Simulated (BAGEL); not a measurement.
**MgBrCl (SMILES [Cl][Mg][Br]) at HF/STO-3G (density fitting with qzvpp-jkfit)**

What is the energy change on altering one bond length of MgBrCl at HF/STO-3G (density fitting with qzvpp-jkfit)? 

Program for the calculation: BAGEL 1.2.2.

5 further runs of the same task are left out: 5 that didn't finish. Runs told in other sessions of the task aren't counted.

## Step 1: The molecule

MgBrCl has 3 atoms, charge 0, and is taken as a singlet. As SMILES, `[Cl][Mg][Br]`. The shape is that of a PBE0-D4/def2-TZVP optimisation.

Bond lengths: Cl1–Mg2 2.170 Å, Mg2–Br3 2.318 Å. Angles: Cl1–Mg2–Br3 179.8°.

## Step 2: The energy at HF/STO-3G (density fitting with qzvpp-jkfit)

File input.json:

```json
{ "bagel" : [

{
  "title" : "molecule",
  "basis" : "sto-3g",
  "df_basis" : "qzvpp-jkfit",
  "angstrom" : true,
  "geometry" : [
    { "atom" : "Cl", "xyz" : [       0.860600,       1.907700,       0.671400 ] },
    { "atom" : "Mg", "xyz" : [       0.013600,       0.022500,       0.010200 ] },
    { "atom" : "Br", "xyz" : [      -0.885000,      -1.995100,      -0.694800 ] }
  ]
},

{
  "title" : "hf"
},

{
  "title" : "print",
  "file" : "orbitals.molden",
  "orbitals" : true
}

]}
```

Run with:

```sh
$ BAGEL_NUM_THREADS=1 BAGEL input.json > input.out
```

The log of the run:

```text
* using 1 threads per process

  ===============================================================
  ===============================================================

  *** Geometry ***

  { "atom" : "Cl", "xyz" : [      1.626298,      3.605031,      1.268762 ] },
  { "atom" : "Mg", "xyz" : [      0.025700,      0.042519,      0.019275 ] },
  { "atom" : "Br", "xyz" : [     -1.672408,     -3.770193,     -1.312982 ] },

  Number of auxiliary basis functions:      506

  Since a DF basis is specified, we compute 2- and 3-index integrals:
    o Being stored without compression. Storage requirement is 0.005 GB

  Number of basis functions:       36
  Number of electrons      :       64

    * METHOD: MOLECULE                             0.15

  *** RHF ***

  === Nuclear Repulsion ===
   215.7628514398

      * DIIS with orbital gradients will be used.

  === RHF iteration (sto-3g) ===
      0      -3196.51709201          0.01015404           0.03
      1      -3196.56859058          0.00184514           0.03
      2      -3196.56944015          0.00023534           0.03
      3      -3196.56948624          0.00003842           0.03
      4      -3196.56948768          0.00000437           0.03
      5      -3196.56948769          0.00000084           0.03
      6      -3196.56948769          0.00000004           0.03
      7      -3196.56948769          0.00000001           0.03
    * SCF iteration converged.

    * Permanent dipole moment:
           (    0.067673,     0.130300,     0.048754) a.u.

    * METHOD: HF                                   0.34

    * METHOD: PRINT                                0.00

  ===============================================================
```

Wall time 0.62 s (1 thread of Arm Neoverse V2, shared host).

## Step 3: The distorted shape at the same level

File calc.json:

```json
{ "bagel": [

{
  "title": "molecule",
  "basis": "sto-3g",
  "df_basis": "qzvpp-jkfit",
  "angstrom": true,
  "geometry": [
    { "atom": "Cl", "xyz": [       0.995383,       2.210323,       0.777144 ] },
    { "atom": "Mg", "xyz": [       0.148383,       0.325123,       0.115944 ] },
    { "atom": "Br", "xyz": [      -0.885000,      -1.995100,      -0.694800 ] }
  ]
},

{ "title": "hf" },

{ "title": "print", "file": "orbitals.molden", "orbitals": true }

]}
```

Run with:

```sh
$ BAGEL_NUM_THREADS=1 BAGEL calc.json > calc.out
```

The log of the run:

```text
* using 1 threads per process

  ===============================================================
  ===============================================================

  *** Geometry ***

  { "atom" : "Cl", "xyz" : [      1.881001,      4.176905,      1.468589 ] },
  { "atom" : "Mg", "xyz" : [      0.280403,      0.614393,      0.219102 ] },
  { "atom" : "Br", "xyz" : [     -1.672408,     -3.770193,     -1.312982 ] },

  Number of auxiliary basis functions:      506

  Since a DF basis is specified, we compute 2- and 3-index integrals:
    o Being stored without compression. Storage requirement is 0.005 GB

  Number of basis functions:       36
  Number of electrons      :       64

    * METHOD: MOLECULE                             0.15

  *** RHF ***

  === Nuclear Repulsion ===
   198.2152896710

      * DIIS with orbital gradients will be used.

  === RHF iteration (sto-3g) ===
      0      -3196.45785741          0.01099312           0.03
      1      -3196.51954773          0.00217087           0.03
      2      -3196.52064124          0.00031272           0.03
      3      -3196.52071563          0.00004990           0.03
      4      -3196.52071804          0.00000610           0.03
      5      -3196.52071808          0.00000120           0.03
      6      -3196.52071808          0.00000008           0.03
      7      -3196.52071808          0.00000002           0.03
      8      -3196.52071808          0.00000000           0.03
    * SCF iteration converged.

    * Permanent dipole moment:
           (   -0.147699,    -0.352865,    -0.120136) a.u.

    * METHOD: HF                                   0.38

    * METHOD: PRINT                                0.00

  ===============================================================
```

Run time: 0.66 s. Hardware: 1 thread of Arm Neoverse V2, shared host.

## Step 4: Summary of results

At HF/STO-3G (density fitting with qzvpp-jkfit):

| quantity | value |
| --- | --- |
| first shape: total energy | -3196.56949 Eh |
| first shape: dipole moment | 0.39 D |
| first shape: HOMO energy | -7.70 eV |
| first shape: LUMO energy | 7.30 eV |
| first shape: HOMO–LUMO gap | 15.00 eV |
| distorted shape: total energy | -3196.52072 Eh |
| distorted shape: dipole moment | 1.02 D |
| distorted shape: HOMO energy | -6.73 eV |
| distorted shape: LUMO energy | 5.59 eV |
| distorted shape: HOMO–LUMO gap | 12.32 eV |
| energy change with the Mg2–Br3 bond stretched from 2.318 to 2.666 Å | 1.327 eV |

What this shows: With the Mg2–Br3 bond stretched from 2.318 to 2.666 Å the energy rises by 1.33 eV (31 kcal/mol). The first shape isn't relaxed at this level, so the change isn't measured from a minimum. The minimal basis adds a large error of its own.
